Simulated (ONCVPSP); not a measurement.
**Pseudopotential generation for iridium: ONCV, LDA (Perdew-Wang 92)**

Do these settings give a usable potential? It is generated, then checked for transferability, scattering, ghosts and hardness.

The numbers are computed with ONCVPSP 4.0.1 (LDA (Perdew-Wang 92), scalar-relativistic, spin-unpolarised reference atom).

## 1. Settings

The settings as typed:

| Item | Value |
| --- | --- |
| element | iridium (Ir, Z = 77) |
| type | optimised norm-conserving Vanderbilt (ONCV) |
| frozen core | [Xe] 4f14 |
| valence charge | 9 |
| reference configuration | 5d7 6s1.5 (charge +0.5) |
| partial waves | 6s: rc 2.55 bohr, ncon 5, nbas 10, qcut 2.5 1/bohr, 2 projectors, debl 3.9 Ha; p scattering state at 0.11 Ha: rc 2.40 bohr, ncon 5, nbas 8, qcut 3.5 1/bohr, 2 projectors, debl 1.3 Ha; 5d: rc 2.25 bohr, ncon 4, nbas 9, qcut 8.3 1/bohr, 2 projectors, debl 3.7 Ha |
| local potential | polynomial inside 1.40 bohr (lpopt 5, dvloc0 4 Ha) |
| core correction | not asked for |

An earlier all-electron run gives the scale for the radii.

All-electron outer shells of the reference configuration (LDA (PZ), scalar-relativistic, ld1.x):

```csv
shell,level (eV),outermost node (bohr),outermost maximum (bohr)
5p,-58.98,0.54,1.01
5d,-11.34,0.59,1.31
6s,-10.16,1.17,2.35
6p,-4.26,1.39,3.18
```

## 2. Generation

File Ir.dat:

```
# ATOM AND REFERENCE CONFIGURATION
# atsym  z   nc   nv     iexc    psfile
  Ir 77.00   12    2  -001012      upf
#
#   n    l    f
    1    0    2.00
    2    0    2.00
    2    1    6.00
    3    0    2.00
    3    1    6.00
    3    2   10.00
    4    0    2.00
    4    1    6.00
    4    2   10.00
    4    3   14.00
    5    0    2.00
    5    1    6.00
    5    2    7.00
    6    0    1.50
#
# PSEUDOPOTENTIAL AND OPTIMIZATION
# lmax
    2
#
#   l,   rc,      ep,       ncon, nbas, qcut
    0    2.55    0.00    5   10    2.50
    1    2.40    0.11    5    8    3.50
    2    2.25    0.00    4    9    8.30
#
# LOCAL POTENTIAL
# lloc, lpopt,  rc(5),   dvloc0
    4    5    1.40    4.00
#
# VANDERBILT-KLEINMAN-BYLANDER PROJECTORs
# l, nproj, debl
    0    2    3.90
    1    2    1.30
    2    2    3.70
#
# MODEL CORE CHARGE
# icmod, fcfact, rcfact
    0    0.00    0.00
#
# LOG DERIVATIVE ANALYSIS
# epsh1, epsh2, depsh
   -2.00    5.00    0.02
#
# OUTPUT GRID
# rlmax, drl
    6.00    0.01
#
# TEST CONFIGURATIONS
# ncnf
    4
# nvcnf
#   n    l    f
    2
    5    2    7.00
    6    0    2.00
#
    2
    5    2    7.00
    6    0    1.00
#
    2
    5    2    7.00
    6    0    0.00
#
    2
    5    2    8.00
    6    0    0.00
#
```

Run with:

```sh
oncvpsp.x < Ir.dat > Ir.out
```

Output in Ir.out (without the consistency checks and plot data):

```text
ONCVPSP  (Optimized Norm-Conservinng Vanderbilt PSeudopotential)
scalar-relativistic version 4.0.1

#   n    l    f        energy (Ha)
    1    0    2.00    -2.7959058E+03
    2    0    2.00    -4.8926583E+02
    2    1    6.00    -4.2519883E+02
    3    0    2.00    -1.1453418E+02
    3    1    6.00    -9.5805288E+01
    3    2   10.00    -7.5164572E+01
    4    0    2.00    -2.4525510E+01
    4    1    6.00    -1.8381324E+01
    4    2   10.00    -1.0837482E+01
    4    3   14.00    -2.4466124E+00
    5    0    2.00    -3.7610531E+00
    5    1    6.00    -2.1675411E+00
    5    2    7.00    -4.1679051E-01
    6    0    1.50    -3.7294199E-01

Reference configufation results
  iterations    25
  all-electron total energy (Ha)   -1.78173426D+04

Begin loop to  construct optimized pseudo wave functions
and semi-local pseudopoentials for all angular momenta

   Wellstate for l =  0  n =  9
     eigenvalue =   3.5271
     asymptotic potential =   4.0271
     half-point radius =  4.3232

Calculating optimized projector #   1

 for l=   0

    Fraction of norm inside rc  0.459621
    Optimizing pswf for qcut=   2.50 a_B^-1,  ecut=   3.13 Ha
    Residual kinetic energy error=  4.59D-03 Ha

    Energy error per electron        Cutoff
         Ha          eV             Ha
         0.01000     0.27211        2.56
         0.00100     0.02721        8.35
         0.00010     0.00272       39.28
         0.00001     0.00027       46.08

Calculating optimized projector #   2

 for l=   0

    Fraction of norm inside rc  0.149272
    Optimizing pswf for qcut=   2.50 a_B^-1,  ecut=   3.13 Ha
    Residual kinetic energy error=  3.89D-01 Ha

    Energy error per electron        Cutoff
         Ha          eV             Ha
         0.01000     0.27211       21.36
         0.00100     0.02721       52.28
         0.00010     0.00272       58.96
         0.00001     0.00027       64.03

WARNING wellstate: moderately localized bound state found for n= 6 l=  1
WARNING scattering state with energy  0.05000000
WARNING will be used for the first projector

   Wellstate for l =  1  n =  7
     eigenvalue =   0.0500
     asymptotic potential =   0.5500
     half-point radius = 14.9843

   Wellstate for l =  1  n =  8
     eigenvalue =   1.3500
     asymptotic potential =   1.8500
     half-point radius =  5.4763

Calculating optimized projector #   1

 for l=   1

    Fraction of norm inside rc  0.055698
    Optimizing pswf for qcut=   3.51 a_B^-1,  ecut=   6.15 Ha
    Residual kinetic energy error=  1.38D-03 Ha

    Energy error per electron        Cutoff
         Ha          eV             Ha
         0.01000     0.27211        0.79
         0.00100     0.02721        7.87
         0.00010     0.00272       29.77
         0.00001     0.00027       34.78

Calculating optimized projector #   2

 for l=   1

    Fraction of norm inside rc  0.140580
    Optimizing pswf for qcut=   3.51 a_B^-1,  ecut=   6.15 Ha
    Residual kinetic energy error=  1.06D-02 Ha

    Energy error per electron        Cutoff
         Ha          eV             Ha
         0.01000     0.27211        6.21
         0.00100     0.02721       20.62
         0.00010     0.00272       41.81
         0.00001     0.00027       47.26

   Wellstate for l =  2  n =  8
     eigenvalue =   3.2832
     asymptotic potential =   3.7832
     half-point radius =  4.0904

Calculating optimized projector #   1

 for l=   2

    Fraction of norm inside rc  0.812561
    Optimizing pswf for qcut=   8.31 a_B^-1,  ecut=  34.50 Ha
    Residual kinetic energy error=  1.41D-09 Ha

    Energy error per electron        Cutoff
         Ha          eV             Ha
         0.01000     0.27211       14.08
         0.00100     0.02721       18.50
         0.00010     0.00272       22.27
         0.00001     0.00027       25.53

Calculating optimized projector #   2

 for l=   2

    Fraction of norm inside rc  0.161296
    Optimizing pswf for qcut=   8.31 a_B^-1,  ecut=  34.50 Ha
    Residual kinetic energy error=  5.82D-09 Ha

    Energy error per electron        Cutoff
         Ha          eV             Ha
         0.01000     0.27211       15.33
         0.00100     0.02721       19.57
         0.00010     0.00272       23.59
         0.00001     0.00027       27.11

Construct Vanderbilt / Kleinmman-Bylander projectors

B matrix Hermiticity error, ll=   0
   1   2    1.9717E-04

  Orthonormal projector coefficients  9.4946E+00  1.7712E+00

B matrix Hermiticity error, ll=   1
   1   2    3.3689E-05

  Orthonormal projector coefficients -9.7499E+00  2.4817E+00

B matrix Hermiticity error, ll=   2
   1   2    3.0781E-04

  Orthonormal projector coefficients  6.6538E-01 -5.9146E-01

Pseudoatom total energy  -19.917416

Diagnostic tests using Vanderbilt-Kleinman-Bylander pseudopotentials
  1 or more projectors used as specified by nproj input data

   l    rcore       rmatch      e in        delta e   norm test  slope test

   0   2.5617087   2.6394878  -0.3729420  -0.0000010   1.0000032   1.0000117
   0   2.5617087   2.6394878   3.5270580   0.0000573   1.0001629   1.0001629

   1   2.4129590   2.4862217   0.0500000   0.0000030   1.0001875   1.0001875
run_diag: lschvkbbe ERROR   2   2   1  60  1.35000000E+00  1.16500000E+00
   1   2.4129590   2.4862217   1.3500000  -0.1850000   0.0808546   0.1250052

   2   2.2592909   2.3278879  -0.4167905   0.0000018   1.0000611   1.0000736
   2   2.2592909   2.3278879   3.2832095   0.0000273   1.0001718   1.0001718

 Testing for bound ghosts
   n   l    E NL Schr. Eq   E Basis Diag.   E Cutoff

   1   0       -0.372943       -0.372291     67.99

       1                       -2.386492     51.58  WARNING - GHOST(-)
   2   1       -0.156184       -0.142729     51.58

   3   2       -0.416789       -0.416635     86.96

 Testing for highly-localized positive-energy ghosts
       l    <radius>/rc     E Basis Diag.   E Cutoff

       0        0.426408        0.884184     67.99  WARNING - GHOST(+)

       1        0.864570        3.458965     51.58  WARNING - GHOST(+)

Test configuration 0

   n   l     f        eae           eps        diff
   1   0  2.0000-2795.90577047
   2   0  2.0000 -489.26582555
   2   1  6.0000 -425.19883324
   3   0  2.0000 -114.53417862
   3   1  6.0000  -95.80528757
   3   2 10.0000  -75.16457209
   4   0  2.0000  -24.52551049
   4   1  6.0000  -18.38132447
   4   2 10.0000  -10.83748203
   4   3 14.0000   -2.44661235
   5   0  2.0000   -3.76105305
   5   1  6.0000   -2.16754110
   5   2  7.0000   -0.41679051   -0.41678873    1.78D-06
   6   0  1.5000   -0.37294199   -0.37294300   -1.01D-06

    Total energies and differences
      AE_ref= -1.78173426D+04  AE_tst= -1.78173426D+04  dif=  0.00D+00
      PS_ref= -1.99174162D+01  PS_tst= -1.99174162D+01  dif=  7.11D-15
      PSP excitation error= -7.11D-15

Test configuration 1

   n   l     f        eae           eps        diff
   1   0  2.0000-2795.75671994
   2   0  2.0000 -489.11781967
   2   1  6.0000 -425.05079746
   3   0  2.0000 -114.38593670
   3   1  6.0000  -95.65704526
   3   2 10.0000  -75.01642624
   4   0  2.0000  -24.37714647
   4   1  6.0000  -18.23296441
   4   2 10.0000  -10.68915483
   4   3 14.0000   -2.29826286
   5   0  2.0000   -3.61237485
   5   1  6.0000   -2.01843801
   5   2  7.0000   -0.27031258   -0.27067372   -3.61D-04
   6   0  2.0000   -0.24196379   -0.24202376   -6.00D-05

    Total energies and differences
      AE_ref= -1.78173426D+04  AE_tst= -1.78174959D+04  dif= -1.53D-01
      PS_ref= -1.99174162D+01  PS_tst= -2.00708274D+01  dif= -1.53D-01
      PSP excitation error=  7.26D-05

Test configuration 2

   n   l     f        eae           eps        diff
   1   0  2.0000-2796.06595495
   2   0  2.0000 -489.42475896
   2   1  6.0000 -425.35780450
   3   0  2.0000 -114.69331490
   3   1  6.0000  -95.96442441
   3   2 10.0000  -75.32360566
   4   0  2.0000  -24.68475077
   4   1  6.0000  -18.54055635
   4   2 10.0000  -10.99666975
   4   3 14.0000   -2.60579595
   5   0  2.0000   -3.92038339
   5   1  6.0000   -2.32715227
   5   2  7.0000   -0.57273589   -0.57226209    4.74D-04
   6   0  1.0000   -0.51113844   -0.51099799    1.40D-04

    Total energies and differences
      AE_ref= -1.78173426D+04  AE_tst= -1.78171219D+04  dif=  2.21D-01
      PS_ref= -1.99174162D+01  PS_tst= -1.96966973D+01  dif=  2.21D-01
      PSP excitation error= -4.40D-05

Test configuration 3

   n   l     f        eae           eps        diff
   1   0  2.0000-2796.41503036
   2   0  2.0000 -489.77069566
   2   1  6.0000 -425.70384221
   3   0  2.0000 -115.03952701
   3   1  6.0000  -96.31063823
   3   2 10.0000  -75.66959615
   4   0  2.0000  -25.03109912
   4   1  6.0000  -18.88687292
   4   2 10.0000  -11.34286169
   4   3 14.0000   -2.95188843
   5   0  2.0000   -4.26612669
   5   1  6.0000   -2.67292577
   5   2  7.0000   -0.90804866   -0.90630317    1.75D-03

    Total energies and differences
      AE_ref= -1.78173426D+04  AE_tst= -1.78164662D+04  dif=  8.76D-01
      PS_ref= -1.99174162D+01  PS_tst= -1.90411829D+01  dif=  8.76D-01
      PSP excitation error=  1.51D-04

Test configuration 4

   n   l     f        eae           eps        diff
   1   0  2.0000-2795.95842875
   2   0  2.0000 -489.31277540
   2   1  6.0000 -425.24596364
   3   0  2.0000 -114.58274049
   3   1  6.0000  -95.85385352
   3   2 10.0000  -75.21255726
   4   0  2.0000  -24.57467561
   4   1  6.0000  -18.43045245
   4   2 10.0000  -10.88642421
   4   3 14.0000   -2.49590816
   5   0  2.0000   -3.81445654
   5   1  6.0000   -2.22745439
   5   2  8.0000   -0.49847641   -0.49684481    1.63D-03

    Total energies and differences
      AE_ref= -1.78173426D+04  AE_tst= -1.78171648D+04  dif=  1.78D-01
      PS_ref= -1.99174162D+01  PS_tst= -1.97380535D+01  dif=  1.79D-01
      PSP excitation error= -1.57D-03
```

It took 5.5 s on 1 thread of Intel Xeon Platinum 8375C at 2.90GHz, shared host.

The projector energies used in the p channel were 0.050, 1.350 Ha; the program set a typed value aside.

All-electron and pseudo partial waves u(r) = r·R(r), from the program's wave files:

| r (bohr) | 6s AE | 6s PS | 5d AE | 5d PS |
| --- | --- | --- | --- | --- |
| 0.128 | -0.1380 | 0.0096 | 0.2440 | 0.0045 |
| 0.255 | 0.1168 | 0.0230 | -0.2147 | 0.0337 |
| 0.382 | 0.1794 | 0.0413 | -0.3880 | 0.1029 |
| 0.510 | -0.0501 | 0.0635 | -0.1870 | 0.2148 |
| 0.638 | -0.2560 | 0.0892 | 0.1266 | 0.3564 |
| 0.765 | -0.3296 | 0.1204 | 0.4070 | 0.5048 |
| 0.893 | -0.2865 | 0.1604 | 0.6142 | 0.6401 |
| 1.020 | -0.1717 | 0.2088 | 0.7440 | 0.7431 |
| 1.148 | -0.0242 | 0.2628 | 0.8130 | 0.8076 |
| 1.275 | 0.1263 | 0.3178 | 0.8363 | 0.8337 |
| 1.402 | 0.2651 | 0.3733 | 0.8289 | 0.8290 |
| 1.530 | 0.3856 | 0.4317 | 0.8012 | 0.8023 |
| 1.658 | 0.4836 | 0.4935 | 0.7612 | 0.7620 |
| 1.785 | 0.5591 | 0.5546 | 0.7148 | 0.7151 |
| 1.912 | 0.6146 | 0.6087 | 0.6654 | 0.6654 |
| 2.040 | 0.6527 | 0.6496 | 0.6150 | 0.6150 |
| 2.168 | 0.6755 | 0.6747 | 0.5657 | 0.5656 |
| 2.295 | 0.6856 | 0.6855 | 0.5186 | 0.5186 |
| 2.422 | 0.6855 | 0.6855 | 0.4741 | 0.4741 |
| 2.550 | 0.6770 | 0.6770 | 0.4320 | 0.4320 |
| 2.678 | 0.6619 | 0.6619 | 0.3929 | 0.3929 |
| 2.805 | 0.6420 | 0.6420 | 0.3571 | 0.3570 |
| 2.932 | 0.6184 | 0.6183 | 0.3240 | 0.3240 |
| 3.060 | 0.5918 | 0.5918 | 0.2935 | 0.2935 |
| 3.188 | 0.5634 | 0.5634 | 0.2655 | 0.2655 |
| 3.315 | 0.5342 | 0.5342 | 0.2402 | 0.2402 |

## 3. The configuration tests of the same run

Excitation and ionisation energies from 5d7 6s1.5, with the error of the potential.

```tsv
valence configuration	charge	ΔE all-electron (eV)	error AE − PS (meV)
5d7 6s2	0	-4.173	+2.0
5d7 6s1	+1	6.005	-1.2
5d7 6s0	+2	23.848	+4.1
5d8 6s0	+1	4.838	-43
```

## 4. Logarithmic derivatives

Taken from the files of the generation run. The phase is arctan(r·R′/R) of the radial function R, unwrapped, with energies in Ha. A pole is an energy at which the radial function vanishes at the test radius. The pseudo phase is shifted by a multiple of π to meet the all-electron one at the reference energy. Levels narrower than the energy grid can be missing from the poles. The last column is the largest difference on the grid between −0.5 and +0.5 Ha.

| channel | radius (bohr) | reference (Ha) | poles AE | poles PS | window around the reference with phases within 0.05 rad (Ha) | largest difference near zero (rad) |
| --- | --- | --- | --- | --- | --- | --- |
| s | 2.59 | -0.37 | 0.70 | 0.59, 1.01 | below 0.7 | 0.010 |
| p | 2.44 | 0.05 | 2.00 | 1.99, 3.57 | -1.9 to 2.8 | 0.002 |
| d | 2.29 | -0.42 | -0.03, 4.36 | -0.03, 4.35 | the whole range | 0.000 |

Phases (rad) along the scan:

| E (Ha) | s AE | s PS | d AE | d PS |
| --- | --- | --- | --- | --- |
| -1.98 | 1.255 | 1.251 | 1.247 | 1.247 |
| -1.62 | 1.178 | 1.173 | 1.178 | 1.178 |
| -1.26 | 1.024 | 1.018 | 1.038 | 1.038 |
| -0.90 | 0.601 | 0.592 | 0.592 | 0.592 |
| -0.54 | -0.551 | -0.553 | -0.902 | -0.902 |
| -0.18 | -1.210 | -1.211 | -1.477 | -1.477 |
| 0.18 | -1.427 | -1.433 | -1.669 | -1.669 |
| 0.54 | -1.535 | -1.554 | -1.812 | -1.812 |
| 0.90 | -1.610 | -4.510 | -1.998 | -1.998 |
| 1.26 | -1.680 | -4.794 | -2.395 | -2.396 |
| 1.62 | -1.765 | -4.887 | -3.366 | -3.367 |
| 1.98 | -1.911 | -5.031 | -4.107 | -4.107 |
| 2.34 | -2.306 | -5.414 | -4.376 | -4.376 |
| 2.70 | -3.590 | -6.710 | -4.502 | -4.502 |
| 3.06 | -4.274 | -7.414 | -4.575 | -4.575 |
| 3.42 | -4.469 | -7.610 | -4.625 | -4.625 |
| 3.78 | -4.557 | -7.699 | -4.663 | -4.663 |
| 4.14 | -4.610 | -7.752 | -4.695 | -4.695 |
| 4.50 | -4.646 | -7.789 | -4.724 | -4.724 |
| 4.86 | -4.674 | -7.819 | -4.752 | -4.752 |

## 5. Convergence and ghost test

From the same output: the cutoffs (Ha) at which the residual kinetic energy of the hardest occupied pseudo-wave falls to 1 and 0.1 mHa per electron are 18 Ha and 39 Ha.

The program's own ghost test: GHOST(-) flagged for p at -64.9 eV; GHOST(+) flagged for s at 24.1 eV, p at 94.1 eV.

Cutoff (Ha) at which the first wave of each channel reaches a given error (Ha per electron):

| error | s | p | d |
| --- | --- | --- | --- |
| 1.0e-02 | 2.6 | 0.8 | 14.1 |
| 3.2e-03 | 3.7 | 1.7 | 16.3 |
| 1.0e-03 | 8.4 | 7.9 | 18.5 |
| 3.2e-04 | 25.1 | 25.4 | 20.5 |
| 1.0e-04 | 39.3 | 29.8 | 22.3 |
| 3.2e-05 | 43.2 | 32.7 | 24.0 |
| 1.0e-05 | 46.1 | 34.8 | 25.5 |

## 6. Summary of results

| quantity | value |
| --- | --- |
| cutoffs for 1 and 0.1 mHa per electron, occupied waves | 18 Ha and 39 Ha |
| bound ghosts | p at -64.94 eV |
| GHOST(+) flags | s at 24 eV, p at 94 eV |
| largest test error (AE − PS) | -43 meV, for 5d8 6s0 |
| largest phase difference near zero energy, channels read | 0.010 rad |
| projector energies reset by the program | p: 0.050, 1.350 Ha |

In words: It has a bound ghost (p), a state that the atom doesn't have, and that rules the file out. By total energies transferability is fair: the largest error is 43 meV on 4.8 eV, for 5d8 6s0. By its cutoff, 18 Ha for the looser tolerance, it is of middling hardness. At the looser tolerance the 5d wave is the slowest; 6s needs 8 Ha. Near zero energy the phases of the channels with partial waves agree within 0.010 rad. The program also flags highly localised states, GHOST(+) (s, p).
